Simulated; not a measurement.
# Exchange and kinetic functionals tested on atomic densities: Al³⁺, N, Fr, Hf⁴⁺, Sn²⁺, Ga⁺

Aim: take each self-consistent density and evaluate many functionals on it, against the exact exchange and kinetic energies of the same orbitals. Every spin shell is full or empty, so the densities are truly spherical.

Program: a radial shooting solver on a logarithmic mesh, Libxc functionals. Level of theory: non-relativistic Kohn-Sham, exchange-only PBE, spin-polarised, spherical densities, point nucleus; open shells are filled with parallel spins first. These are calculated values, not measurements, unless marked.

## 1. The atom as given

```
species : Al³⁺ ([Ne]), N ([He] 2s2 2p3), Fr ([Rn] 7s1), Hf⁴⁺ ([Xe] 4f14), Sn²⁺ ([Kr] 4d10 5s2), Ga⁺ ([Ar] 3d10 4s2)
```

In the logs a row gives level, spin channel, occupation and eigenvalue; Etot, Ekin, Encl (electron-nucleus), Eh (Hartree) and Exc are energies, all in hartree; err is the last residual, it the number of iterations.

## 2. Al³⁺, [Ne]

Settings of this run:

```text
Z 13
configuration [Ne]
relativity non-relativistic
functional pbe,
spin polarised
nucleus point
```

Standard output:

```text
1s      1   1.0000         -56.69118379
2s      1   1.0000          -5.17021937
2p      1   3.0000          -3.77822650
1s      2   1.0000         -56.69118379
2s      2   1.0000          -5.17021937
2p      2   3.0000          -3.77822650
Etot -239.88192475650322
Ekin 239.88192475518514
Encl -560.961160562305
Eh 98.48118225120297
Exc -17.283871200586276
err 1.0556154933357855e-10
it 15
```

2p is the highest filled level (-102.81 eV). Exact exchange of these orbitals: -17.3929 hartree.

Radial moments (bohr):

```
level  occupation  energy (eV)     <r>  outermost maximum (interpolated)  90 % within  nodes
   1s           2      -1542.6  0.1205                            0.0787        0.215      0
   2s           2      -140.69  0.6257                             0.497        0.989      1
   2p           6      -102.81  0.5989                             0.427         1.01      0
```

The radial density on a logarithmic grid:

```
r (bohr)  4πr²ρ (e/bohr)
 0.00471          0.3450
 0.00638          0.6066
 0.00864           1.050
  0.0117           1.781
  0.0159           2.936
  0.0215           4.659
  0.0289           6.952
  0.0392           9.797
  0.0531           12.60
  0.0720           14.36
  0.0976           14.08
   0.132           11.74
   0.179           9.131
   0.241           8.748
   0.327           10.88
   0.443           12.56
   0.600           10.74
   0.813           6.194
    1.10           2.228
    1.49          0.4482
    2.01         0.04517
```

## 3. N, [He] 2s2 2p3

Settings of this run:

```text
Z 7
configuration [He] 2s2 2p3
relativity non-relativistic
functional pbe,
spin polarised
nucleus point
```

Standard output:

```text
1s      1   1.0000         -14.08994423
2s      1   1.0000          -0.70564372
2p      1   3.0000          -0.28462248
1s      2   1.0000         -14.02880123
2s      2   1.0000          -0.50584230
2p      2   0.0000          -0.10664968
Etot -54.35778527436054
Ekin 54.35778527293614
Encl -128.20103550415968
Eh 26.00555054745562
Exc -6.5200855905926245
err 6.140577605632236e-10
it 14
```

Highest occupied level: 2p up at -7.745 eV. Exact exchange of these orbitals: -6.55837 hartree.

## 4. Fr, [Rn] 7s1

Settings of this run:

```text
Z 87
configuration [Rn] 7s1
relativity non-relativistic
functional pbe,
spin polarised
nucleus point
```

Standard output:

```text
1s      1   1.0000       -3285.36163955
2s      1   1.0000        -561.97303159
2p      1   3.0000        -542.50983693
3s      1   1.0000        -137.97156597
3p      1   3.0000        -128.57911549
3d      1   5.0000        -111.03994534
4s      1   1.0000         -32.85232499
4p      1   3.0000         -28.62082248
4d      1   5.0000         -20.76647755
4f      1   7.0000          -9.98779331
5s      1   1.0000          -6.46757507
5p      1   3.0000          -4.92837866
5d      1   5.0000          -2.31362535
6s      1   1.0000          -0.79802560
6p      1   3.0000          -0.42706271
7s      1   1.0000          -0.06876534
1s      2   1.0000       -3285.36158711
2s      2   1.0000        -561.97299661
2p      2   3.0000        -542.50981047
3s      2   1.0000        -137.97152915
3p      2   3.0000        -128.57908181
3d      2   5.0000        -111.03991558
4s      2   1.0000         -32.85225993
4p      2   3.0000         -28.62075656
4d      2   5.0000         -20.76640988
4f      2   7.0000          -9.98772460
5s      2   1.0000          -6.46740558
5p      2   3.0000          -4.92817636
5d      2   5.0000          -2.31329764
6s      2   1.0000          -0.79660565
6p      2   3.0000          -0.42393972
7s      2   0.0000          -0.03536191
Etot -22474.315851980144
Ekin 22474.31584937428
Encl -53390.58747463378
Eh 8834.737401466034
Exc -392.781628186679
err 7.086171628929377e-09
it 14
```

Highest occupied level: 7s up at -1.871 eV. Exact exchange of these orbitals: -394.275 hartree.

## 5. Hf⁴⁺, [Xe] 4f14

Settings of this run:

```text
Z 72
configuration [Xe] 4f14
relativity non-relativistic
functional pbe,
spin polarised
nucleus point
```

Standard output:

```text
1s      1   1.0000       -2213.88037290
2s      1   1.0000        -362.70039458
2p      1   3.0000        -347.26127209
3s      1   1.0000         -83.02715282
3p      1   3.0000         -75.92386350
3d      1   5.0000         -62.68621492
4s      1   1.0000         -17.36613126
4p      1   3.0000         -14.43882365
4d      1   5.0000          -9.12854151
4f      1   7.0000          -2.30753707
5s      1   1.0000          -3.46706323
5p      1   3.0000          -2.64253491
1s      2   1.0000       -2213.88037290
2s      2   1.0000        -362.70039458
2p      2   3.0000        -347.26127209
3s      2   1.0000         -83.02715282
3p      2   3.0000         -75.92386350
3d      2   5.0000         -62.68621492
4s      2   1.0000         -17.36613126
4p      2   3.0000         -14.43882365
4d      2   5.0000          -9.12854151
4f      2   7.0000          -2.30753707
5s      2   1.0000          -3.46706323
5p      2   3.0000          -2.64253491
Etot -14318.017118562191
Ekin 14318.01711758169
Encl -34002.757528169546
Eh 5654.455651921287
Exc -287.73235989562204
err 7.778812878295176e-09
it 15
```

4f is the highest filled level (-62.791 eV). Exact exchange of these orbitals: -288.230 hartree.

## 6. Sn²⁺, [Kr] 4d10 5s2

Settings of this run:

```text
Z 50
configuration [Kr] 4d10 5s2
relativity non-relativistic
functional pbe,
spin polarised
nucleus point
```

Standard output:

```text
1s      1   1.0000       -1028.56527463
2s      1   1.0000        -152.25625075
2p      1   3.0000        -142.47250396
3s      1   1.0000         -29.75079897
3p      1   3.0000         -25.71718742
3d      1   5.0000         -18.23622233
4s      1   1.0000          -5.14310623
4p      1   3.0000          -3.80230896
4d      1   5.0000          -1.58673232
5s      1   1.0000          -0.88996288
1s      2   1.0000       -1028.56527463
2s      2   1.0000        -152.25625075
2p      2   3.0000        -142.47250396
3s      2   1.0000         -29.75079897
3p      2   3.0000         -25.71718742
3d      2   5.0000         -18.23622233
4s      2   1.0000          -5.14310623
4p      2   3.0000          -3.80230896
4d      2   5.0000          -1.58673232
5s      2   1.0000          -0.88996288
Etot -6021.488593206767
Ekin 6021.488592908416
Encl -14291.749611303749
Eh 2406.3373157516653
Exc -157.56489056310005
err 2.7642580425009757e-09
it 14
```

Highest occupied level: 5s at -24.217 eV. Exact exchange of these orbitals: -158.219 hartree.

## 7. Ga⁺, [Ar] 3d10 4s2

Settings of this run:

```text
Z 31
configuration [Ar] 3d10 4s2
relativity non-relativistic
functional pbe,
spin polarised
nucleus point
```

Standard output:

```text
1s      1   1.0000        -371.16553462
2s      1   1.0000         -45.54431702
2p      1   3.0000         -40.38575005
3s      1   1.0000          -5.52073587
3p      1   3.0000          -3.84828723
3d      1   5.0000          -0.98627816
4s      1   1.0000          -0.56087778
1s      2   1.0000        -371.16553462
2s      2   1.0000         -45.54431702
2p      2   3.0000         -40.38575005
3s      2   1.0000          -5.52073587
3p      2   3.0000          -3.84828723
3d      2   5.0000          -0.98627816
4s      2   1.0000          -0.56087778
Etot -1922.9230924110718
Ekin 1922.9230923614305
Encl -4596.820627820066
Eh 824.0135403894055
Exc -73.0390973418418
err 1.287871486281617e-09
it 16
```

Highest occupied level: 4s at -15.262 eV. Exact exchange of these orbitals: -73.1345 hartree.

## 8. What came out

```
 error in magnitude (%)    Al³⁺       N      Fr    Hf⁴⁺    Sn²⁺     Ga⁺
          exchange, LDA   -8.62  -10.51   -3.70   -3.84   -4.85   -5.63
         exchange, PW86   +0.51   +0.86   -0.46   -0.16   -0.17   +0.43
           exchange, WC   -1.78   -2.21   -0.64   -0.48   -0.85   -0.76
         exchange, B86b   +0.04   +0.18   -0.05   +0.19   +0.01   +0.37
          exchange, G96   +0.11   +0.08   +0.43   +0.64   +0.36   +0.58
         exchange, TPSS   +0.30   +0.54   -0.49   -0.23   -0.27   +0.23
      exchange, revTPSS   -0.31   +0.13   -0.94   -0.74   -0.91   -0.50
       exchange, r2SCAN   +0.14   +0.06   -0.23   -0.03   -0.09   +0.18
         exchange, TASK   -2.48   -2.49   -1.79   -1.79   -2.23   -2.44
  kinetic, Thomas-Fermi   -7.70   -9.20   -4.48   -4.83   -5.29   -6.26
kinetic, von Weizsacker  -34.69  -19.02  -65.59  -63.26  -58.43  -51.19
       kinetic, TF + vW  +57.61  +71.78  +29.93  +31.90  +36.28  +42.55
     kinetic, TF + vW/9   -0.44   -0.20   -0.65   -0.75   -0.67   -0.84
          kinetic, LC94   +0.18   +0.09   +0.04   -0.04   +0.08   -0.08
       kinetic, Pearson   -1.81   -3.20   -0.80   -0.92   -0.91   -1.25
           kinetic, LKT  +33.71  +44.88  +15.43  +16.54  +19.20  +23.06
           kinetic, PG1  +27.59  +37.94  +12.02  +12.90  +15.08  +18.25
     kinetic, Ernzerhof   +0.39   +1.24   -0.45   -0.53   -0.39   -0.46
```

What this shows: Negative means that the magnitude is too small. For exchange the mean absolute error is least for r2SCAN (0.12 %) and largest for LDA (6.19 %). Among the orbital-free kinetic functionals LC94 (0.08 %) does best and von Weizsacker (48.70 %) worst. The functionals are evaluated on one density each, not self-consistently.

Cost: 6 timed runs behind this took 0.21 to 0.61 s of wall time each (median 0.42 s), on one thread (processor not recorded).
